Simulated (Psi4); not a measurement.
**wB97M-V/def2-TZVP (core potential, sweep point 6) run of CH2FI (SMILES FCI)**

Aim: the vertical ionisation energy of CH2FI at wB97M-V/def2-TZVP (core potential, sweep point 6), from 2 runs. 

The calculation is run with Psi4 1.11.

4 further runs of the same task are left out: 4 set aside as unsound or not needed.

## (1) The structure to begin with

The species is CH2FI (5 atoms), meant as a singlet with charge 0. SMILES: `FCI`. The shape is that of a PBE0-D4/def2-TZVP optimisation.

Bond lengths: F1–C2 1.353 Å, C2–I3 2.142 Å, C2–H4 1.088 Å, C2–H5 1.088 Å. Angles: F1–C2–I3 111.0°, F1–C2–H4 109.9°, F1–C2–H5 109.9°, I3–C2–H4 106.6°, I3–C2–H5 106.6°, H4–C2–H5 112.7°.

## (2) A single-point energy at wB97M-V/def2-TZVP (core potential, sweep point 6)

File calc.inp:

```
memory 1.6 GB

molecule system {
  F      1.196300     0.710900    -0.175500
  C      0.160600    -0.114100     0.103400
  I     -1.632300     0.547900    -0.864200
  H      0.368100    -1.112000    -0.277200
  H     -0.042700    -0.106200     1.172200
  units angstrom
  symmetry c1
}

set basis def2-TZVP
set puream true
set scf_type pk
set dft_radial_points 99
set dft_spherical_points 590

E, wfn = energy("wb97m-v", return_wfn=True)
```

Started as:

```sh
$ psi4 calc.inp calc.out -n 1
```

calc.out:

```text
[...]
    !!!  WARNING: ECP capability is in beta. Please check occupations closely.  !!!
[...]
  Running in c1 symmetry.
[...]
  Nuclear repulsion =  119.814502107405204
[...]
  Multiplicity = 1
[...]
  Nalpha       = 21
  Nbeta        = 21
[...]
    Number of basis functions: 124
[...]
   @RKS iter   1:  -436.66512954345455   -2.81673e+00   5.63800e-03 DIIS/ADIIS
[...]
   @RKS iter   9:  -436.84155804916668   -1.31133e-08   4.68235e-07 DIIS
[...]
    Orbital Energies [Eh]
    ---------------------
    Doubly Occupied:
       1A    -24.920674     2A    -10.475570     3A     -7.014404
       4A     -5.023946     5A     -5.012819     6A     -5.012235
       7A     -2.043385     8A     -2.039758     9A     -2.039264
      10A     -2.029804    11A     -2.029799    12A     -1.368586
      13A     -0.878585    14A     -0.775691    15A     -0.639649
      16A     -0.638599    17A     -0.588612    18A     -0.490179
      19A     -0.430281    20A     -0.365504    21A     -0.358619
[...]
  @RKS Final Energy:  -436.84155804916668
   => Energetics <=
    Nuclear Repulsion Energy =            119.8145021074052039
    One-Electron Energy =                -948.1289205885652791
    Two-Electron Energy =                 419.0340949376915773
    DFT Exchange-Correlation Energy =     -27.7252909361481947
    Empirical Dispersion Energy =           0.0000000000000000
    VV10 Nonlocal Energy =                  0.1640564304499948
    Total Energy =                       -436.8415580491666788
[...]
 Multipole Moments:
 ------------------------------------------------------------------------------------
     Multipole            Electronic (a.u.)      Nuclear  (a.u.)        Total (a.u.)
 ------------------------------------------------------------------------------------
 L = 1.  Multiply by 2.5417464519 to convert [e a0] to [Debye]
 Dipole X            :        -36.0720060           36.0756482            0.0036423
 Dipole Y            :          5.0274644           -5.5434283           -0.5159638
 Dipole Z            :        -13.7138544           14.0729227            0.3590683
 Magnitude           :                                                    0.6286191
[...]
```

Wall time 63 s (1 thread of Intel Xeon Platinum 8488C (Sapphire Rapids), shared host); peak memory 1 GiB.

## (3) The doublet cation at the same level

File ch2fi.dat:

```
memory 1600 mb

molecule {
  1 2
  F      1.196300     0.710900    -0.175500
  C      0.160600    -0.114100     0.103400
  I     -1.632300     0.547900    -0.864200
  H      0.368100    -1.112000    -0.277200
  H     -0.042700    -0.106200     1.172200
  units angstrom
  symmetry c1
}

set {
  basis def2-TZVP
  reference uks
  puream true
  scf_type pk
  dft_radial_points 99
  dft_spherical_points 590
  maxiter 150
}

result, w = energy('wb97m-v', return_wfn=True)
print_variables()
```

Started as:

```sh
$ psi4 ch2fi.dat ch2fi.out -n 1
```

ch2fi.out:

```text
[...]
    !!!  WARNING: ECP capability is in beta. Please check occupations closely.  !!!
[...]
  Running in c1 symmetry.
[...]
  Nuclear repulsion =  119.814502107405204
[...]
  Multiplicity = 2
[...]
  Nalpha       = 21
  Nbeta        = 20
[...]
    Number of basis functions: 124
[...]
   @UKS iter   1:  -436.38442035839267   -2.53602e+00   4.41657e-03 DIIS/ADIIS
[...]
   @UKS iter  10:  -436.47565726245983   -5.82413e-08   4.63918e-07 DIIS
[...]
   @S^2 Observed:                7.533462215E-01
[...]
    Orbital Energies [Eh]
    ---------------------
    Alpha Occupied:
       1A    -25.128172     2A    -10.706861     3A     -7.329600
       4A     -5.341400     5A     -5.331686     6A     -5.321150
       7A     -2.361702     8A     -2.360194     9A     -2.351201
      10A     -2.343330    11A     -2.342151    12A     -1.573311
      13A     -1.151911    14A     -1.027086    15A     -0.855683
      16A     -0.846660    17A     -0.810310    18A     -0.709062
      19A     -0.673127    20A     -0.664621    21A     -0.642742
    Alpha Virtual:
      22A     -0.206214    23A     -0.077210    24A     -0.056466
      25A     -0.037698    26A     -0.005170    27A      0.022259
[...]
  @UKS Final Energy:  -436.47565726245983
   => Energetics <=
    Nuclear Repulsion Energy =            119.8145021074052039
    One-Electron Energy =                -936.8716877384276813
    Two-Electron Energy =                 408.0017993634663753
    DFT Exchange-Correlation Energy =     -27.5822064950149404
    Empirical Dispersion Energy =           0.0000000000000000
    VV10 Nonlocal Energy =                  0.1619355001111381
    Total Energy =                       -436.4756572624598334
[...]
 Multipole Moments:
 ------------------------------------------------------------------------------------
     Multipole            Electronic (a.u.)      Nuclear  (a.u.)        Total (a.u.)
 ------------------------------------------------------------------------------------
 L = 1.  Multiply by 2.5417464519 to convert [e a0] to [Debye]
 Dipole X            :        -36.2200370           36.0756482           -0.1443887
 Dipole Y            :          4.8638772           -5.5434283           -0.6795511
 Dipole Z            :        -13.6422934           14.0729227            0.4306293
 Magnitude           :                                                    0.8173612
[...]
```

It took 84 s on 1 thread of Intel Xeon Platinum 8488C (Sapphire Rapids), shared host; peak memory 1 GiB.

## (4) What came out

Level: wB97M-V/def2-TZVP (core potential, sweep point 6).

| quantity | value |
| --- | --- |
| singlet CH2FI: total energy | -436.84156 Eh |
| singlet CH2FI: dipole moment | 1.60 D |
| singlet CH2FI: HOMO energy | -9.76 eV |
| singlet CH2FI: LUMO energy | 0.90 eV |
| singlet CH2FI: HOMO–LUMO gap | 10.66 eV |
| doublet cation: total energy | -436.47566 Eh |
| doublet cation: HOMO energy (highest over α and β) | -17.14 eV |
| doublet cation: LUMO energy (lowest over α and β) | -10.15 eV |
| doublet cation: ⟨S²⟩ | 0.753 |
| vertical ionisation energy (to the doublet cation) | 9.957 eV |

**Reading.** Removing an electron at fixed nuclei costs 9.96 eV (961 kJ/mol). −ε(HOMO) before ionisation, 9.76 eV, is 0.20 eV below this ionisation energy.
